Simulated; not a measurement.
Write a Python script for the program's Python interface that makes energies of removing a hydrogen of C₂H₇ClSSi, SMILES C[SiH](Cl)CS. Level of theory (for the species named): Hartree-Fock, 6-31G* basis, multiplicity 1.

```yaml
atoms:
  - { symbol: C, position_ang: [-1.4003, -0.7498, 0.7106] }
  - { symbol: Si, position_ang: [0.2985, -0.1147, 0.6773] }
  - { symbol: Cl, position_ang: [1.4281, -1.4885, 1.6568] }
  - { symbol: C, position_ang: [1.0575, 0.1176, -1.0327] }
  - { symbol: S, position_ang: [0.1352, 1.4622, -1.8959] }
  - { symbol: H, position_ang: [-1.7981, -0.8551, 1.7214] }
  - { symbol: H, position_ang: [-1.5282, -1.6455, 0.1573] }
  - { symbol: H, position_ang: [-2.0823, 0.0414, 0.2294] }
  - { symbol: H, position_ang: [0.4300, 1.1685, 1.4961] }
  - { symbol: H, position_ang: [2.0553, 0.3369, -0.9798] }
  - { symbol: H, position_ang: [0.8409, -0.8031, -1.6003] }
  - { symbol: H, position_ang: [0.6403, 2.4751, -1.1062] }
```

`bde_c2h7clssi.py`:
```python
'''X-H bond energies and deprotonation of C2H7ClSSi without relaxation.'''

import dft as az
from ase import Atoms

BASIS_SET = '6-31G*'
FUNCTIONAL = 'hf'


def energy(molecule, charge=0, unpaired=0):
    calc = molecule.calculation().basis(gaussian=BASIS_SET).functional(FUNCTIONAL)
    if charge:
        calc = calc.charge(charge)
    if unpaired:
        calc = calc.spin('collinear', total=unpaired)
    report = calc.run().report
    if report['published_state_doubts']:
        print('  doubts:', report['published_state_doubts'])
    return report['free_energy_ev']

def without(molecule, index):
    rest = az.Crystal.molecule()
    for i, site in enumerate(molecule.cartesian_sites):
        if i != index:
            rest = rest.atom(site.symbol, site.position_ang)
    return rest

atoms = Atoms(['C', 'Si', 'Cl', 'C', 'S', 'H', 'H', 'H', 'H', 'H', 'H', 'H'], positions=[
    (-1.4003, -0.7498, 0.7106),
    (0.2985, -0.1147, 0.6773),
    (1.4281, -1.4885, 1.6568),
    (1.0575, 0.1176, -1.0327),
    (0.1352, 1.4622, -1.8959),
    (-1.7981, -0.8551, 1.7214),
    (-1.5282, -1.6455, 0.1573),
    (-2.0823, 0.0414, 0.2294),
    (0.43, 1.1685, 1.4961),
    (2.0553, 0.3369, -0.9798),
    (0.8409, -0.8031, -1.6003),
    (0.6403, 2.4751, -1.1062),
])
molecule = az.Crystal.molecule_from_ase(atoms)

whole = energy(molecule, 0)
hydrogen = energy(az.Crystal.molecule().atom('H', (0, 0, 0)), 0, 1)
print(f'E(molecule) = {whole:.5f} eV, E(H) = {hydrogen:.5f} eV')
for index in [7, 8, 10]:
    radical = energy(without(molecule, index), 0, 1)
    print(f'H{index}: homolysis {96.485332 * (radical + hydrogen - whole):.1f} kJ/mol')
    anion = energy(without(molecule, index), -1)
    print(f'H{index}: loss of a proton {96.485332 * (anion - whole):.1f} kJ/mol')
```

`python bde_c2h7clssi.py` gives:
```text
E(molecule) = -33354.99279 eV, E(H) = -13.55761 eV
H7: homolysis 355.4 kJ/mol
H7: loss of a proton 1726.3 kJ/mol
H8: homolysis 325.7 kJ/mol
H8: loss of a proton 1692.6 kJ/mol
H10: homolysis 367.8 kJ/mol
H10: loss of a proton 1673.7 kJ/mol
```

What to keep in mind:
- Total energies depend on the basis set; only differences at equal settings carry meaning.
- The geometry is a force-field or estimated start, not a minimum of this method, and the basis set is short of its limit. All parts are taken at fixed geometry, without zero-point energy.
- Hartree-Fock leaves correlation out, so bond, atomisation and ionisation energies come out well too low.
- Anions want diffuse functions, which this basis lacks.
- Timing: 11 s on 1 thread of Arm Neoverse V2, with other jobs on the host, peak memory 0.32 GiB.

(Lines on the test bed's own set-up are left out of the output.)
